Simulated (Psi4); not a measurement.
**RbBr (SMILES [Br][Rb]) at CCSD(T)/def2-TZVP (core potential)**

Aim: the energy change on altering one bond length of RbBr at CCSD(T)/def2-TZVP (core potential), from 2 runs. 

The calculation is run with Psi4 1.11.

1 further run of the same task is left out (set aside as unsound or not needed).

**1. Starting point**

RbBr: 2 atoms, total charge 0, spin state singlet. SMILES: `[Br][Rb]`. The bond length is the measured one.

Bond lengths: Br1–Rb2 2.945 Å.

**2. A single-point energy at CCSD(T)/def2-TZVP (core potential)**

brrb.json

```json
{
 "schema_name": "qcschema_input",
 "schema_version": 1,
 "molecule": {
  "schema_name": "qcschema_molecule",
  "schema_version": 2,
  "symbols": ["Br", "Rb"],
  "geometry": [0.0, 0.0, 0.0, 0.0, 0.0, 5.56475967],
  "molecular_charge": 0,
  "molecular_multiplicity": 1,
  "fix_symmetry": "c1",
  "fix_com": true,
  "fix_orientation": true
 },
 "driver": "energy",
 "model": {
  "method": "ccsd(t)",
  "basis": "def2-TZVP"
 },
 "keywords": {
  "puream": true,
  "e_convergence": 1e-09,
  "d_convergence": 1e-08,
  "scf_type": "pk",
  "num_frozen_docc": 9
 }
}
```

Launch:

```sh
$ psi4 --qcschema brrb.json -n 1 --memory 1600MB
```

stdout:

```text
[...]
    !!!  WARNING: ECP capability is in beta. Please check occupations closely.  !!!
[...]
  Running in c1 symmetry.
[...]
  Nuclear repulsion =   56.606218180128522
[...]
  Multiplicity = 1
[...]
  Nalpha       = 22
  Nbeta        = 22
[...]
    Number of basis functions: 81
[...]
   @RHF iter   1: -2596.01382333370611   -2.27742e+00   1.57718e-02 DIIS/ADIIS
[...]
   @RHF iter  10: -2596.30847301586164   -2.72848e-12   5.24753e-09 DIIS
[...]
    Orbital Energies [Eh]
    ---------------------
    Doubly Occupied:
       1A   -489.881525     2A    -65.024656     3A    -58.379043
       4A    -58.379043     5A    -58.378980     6A     -9.698010
       7A     -7.306026     8A     -7.305904     9A     -7.305904
      10A     -3.046687    11A     -3.046687    12A     -3.046681
      13A     -3.046651    14A     -3.046651    15A     -1.584169
      16A     -0.872478    17A     -0.819388    18A     -0.819388
      19A     -0.802318    20A     -0.317148    21A     -0.308953
      22A     -0.308953
[...]
  @RHF Final Energy: -2596.30847301586164
   => Energetics <=
    Nuclear Repulsion Energy =             56.6062181801285220
    One-Electron Energy =               -3740.3788950508178459
    Two-Electron Energy =                1087.4642038548272467
    Total Energy =                      -2596.3084730158620914
[...]
 Multipole Moments:
 ------------------------------------------------------------------------------------
     Multipole            Electronic (a.u.)      Nuclear  (a.u.)        Total (a.u.)
 ------------------------------------------------------------------------------------
 L = 1.  Multiply by 2.5417464519 to convert [e a0] to [Debye]
 Dipole X            :         -0.0000000            0.0000000           -0.0000000
 Dipole Y            :         -0.0000000            0.0000000           -0.0000000
 Dipole Z            :        -45.5549511           50.0828370            4.5278859
 Magnitude           :                                                    4.5278859
[...]
      * MP2 total energy                      = -2596.657068028490812
[...]
      * CCSD total energy                     = -2596.668240745793355
[...]
      * CCSD(T) total energy                  = -2596.678459767818367
[...]
```

The result, in JSON:

```text
{
 "driver": "energy",
 "model": {
  "method": "ccsd(t)",
  "basis": "def2-TZVP"
 },
 "success": true,
 "return_result": -2596.6784597678184,
 "properties": {
  "calcinfo_nbasis": 81,
  "calcinfo_nmo": 81,
  "calcinfo_nalpha": 22,
  "calcinfo_nbeta": 22,
  "calcinfo_natom": 2,
  "nuclear_repulsion_energy": 56.60621818012852,
  "return_energy": -2596.6784597678184,
  "scf_one_electron_energy": -3740.378895050818,
  "scf_two_electron_energy": 1087.4642038548272,
  "scf_dipole_moment": [-1.51670535654449e-11, -3.9307445249782595e-12, 4.527885903801661],
  "scf_total_energy": -2596.3084730158616,
  "scf_iterations": 10,
  "mp2_same_spin_correlation_energy": -0.10568117452627962,
  "mp2_opposite_spin_correlation_energy": -0.24291383811031925,
  "mp2_singles_energy": -3.091300217737386e-26,
  "mp2_doubles_energy": -0.34859501263659887,
  "mp2_correlation_energy": -0.34859501263659887,
  "mp2_total_energy": -2596.657068028491,
  "ccsd_same_spin_correlation_energy": -0.09994662626195083,
  "ccsd_opposite_spin_correlation_energy": -0.2598211036770867,
  "ccsd_singles_energy": 0.0,
  "ccsd_doubles_energy": -0.35976772993903755,
  "ccsd_correlation_energy": -0.3597677299390374,
  "ccsd_total_energy": -2596.6682407457934,
  "ccsd_iterations": 17,
  "ccsd_prt_pr_correlation_energy": -0.36998675196411107,
  "ccsd_prt_pr_total_energy": -2596.6784597678184
 }
}
```

It took 30 s on 1 thread of AMD EPYC 7R43 (Zen 3), shared host; peak memory 0.44 GiB.

**3. The distorted shape**

brrb.xyz

```xyz
2
BrRb
Br     0.000000     0.000000    -0.441756
Rb     0.000000     0.000000     2.944744
```

run.py

```python
import numpy as np
from ase.calculators.psi4 import Psi4
from ase.io import read

mol = read('brrb.xyz')
calc = Psi4(atoms=mol, method='ccsd(t)', basis='def2-TZVP', memory='1600MB', num_threads=1, charge=0, multiplicity=1, label='brrb')
calc.psi4.set_options({'puream': True, 'e_convergence': 1e-09, 'd_convergence': 1e-08, 'scf_type': 'pk', 'num_frozen_docc': 9})
mol.calc = calc

print(f'energy: {mol.get_potential_energy():.6f} eV')
```

Launch:

```sh
$ python run.py
```

brrb.dat:

```text
[...]
    !!!  WARNING: ECP capability is in beta. Please check occupations closely.  !!!
[...]
  Running in c1 symmetry.
[...]
  Nuclear repulsion =   49.222153066897981
[...]
  Multiplicity = 1
[...]
  Nalpha       = 22
  Nbeta        = 22
[...]
    Number of basis functions: 81
[...]
   @RHF iter   1: -2596.00376085575454   -2.35433e+00   1.58270e-02 DIIS/ADIIS
[...]
   @RHF iter  10: -2596.30543328924477   -1.18234e-11   7.20192e-09 DIIS
[...]
    Orbital Energies [Eh]
    ---------------------
    Doubly Occupied:
       1A   -489.869471     2A    -65.012142     3A    -58.366591
       4A    -58.366517     5A    -58.366517     6A     -9.685073
       7A     -7.293267     8A     -7.292782     9A     -7.292782
      10A     -3.034148    11A     -3.033935    12A     -3.033935
      13A     -3.033337    14A     -3.033337    15A     -1.606820
      16A     -0.849920    17A     -0.841443    18A     -0.841443
      19A     -0.826473    20A     -0.301022    21A     -0.291852
      22A     -0.291852
[...]
  @RHF Final Energy: -2596.30543328924477
   => Energetics <=
    Nuclear Repulsion Energy =             49.2221530668979810
    One-Electron Energy =               -3725.9258529054100109
    Two-Electron Energy =                1080.3982665492674187
    Total Energy =                      -2596.3054332892443199
[...]
 Multipole Moments:
 ------------------------------------------------------------------------------------
     Multipole            Electronic (a.u.)      Nuclear  (a.u.)        Total (a.u.)
 ------------------------------------------------------------------------------------
 L = 1.  Multiply by 2.5417464519 to convert [e a0] to [Debye]
 Dipole X            :         -0.0000000            0.0000000           -0.0000000
 Dipole Y            :          0.0000000            0.0000000            0.0000000
 Dipole Z            :         93.7555483          -88.3448250            5.4107233
 Magnitude           :                                                    5.4107233
[...]
      * MP2 total energy                      = -2596.650845893904261
[...]
      * CCSD total energy                     = -2596.662511848560825
[...]
      * CCSD(T) total energy                  = -2596.672632484669521
```

Standard output:

```text
energy: -70659.061381 eV
```

Run time: 44 s. Hardware: 1 thread of AMD EPYC 7R43 (Zen 3), shared host; peak memory 0.46 GiB.

**4. Outcome**

At CCSD(T)/def2-TZVP (core potential), 9 core orbitals frozen:

| quantity | value |
| --- | --- |
| first shape: total energy | -2596.67846 Eh |
| first shape: HOMO energy (Hartree–Fock orbitals) | -8.41 eV |
| first shape: LUMO energy (Hartree–Fock orbitals) | -0.34 eV |
| first shape: HOMO–LUMO gap (Hartree–Fock orbitals) | 8.06 eV |
| first shape: correlation energy (9 core orbitals frozen) | -370.0 mEh |
| first shape: (T) correction | -10.22 mEh |
| first shape: T1 diagnostic | 0.007 |
| distorted shape: total energy | -2596.67263 Eh |
| distorted shape: HOMO energy (Hartree–Fock orbitals) | -7.94 eV |
| distorted shape: LUMO energy (Hartree–Fock orbitals) | -0.55 eV |
| distorted shape: HOMO–LUMO gap (Hartree–Fock orbitals) | 7.39 eV |
| distorted shape: correlation energy (9 core orbitals frozen) | -367.2 mEh |
| distorted shape: (T) correction | -10.12 mEh |
| distorted shape: T1 diagnostic | 0.007 |
| energy change with the Br1–Rb2 bond stretched from 2.945 to 3.386 Å | 0.159 eV |

In words: With the Br1–Rb2 bond stretched from 2.945 to 3.386 Å the energy rises by 0.16 eV (15.3 kJ/mol). The first shape isn't relaxed at this level, so the change isn't measured from a minimum. The triples (first shape) make up 2.8 % of the correlation energy. The triples (distorted shape) make up 2.8 % of the correlation energy.
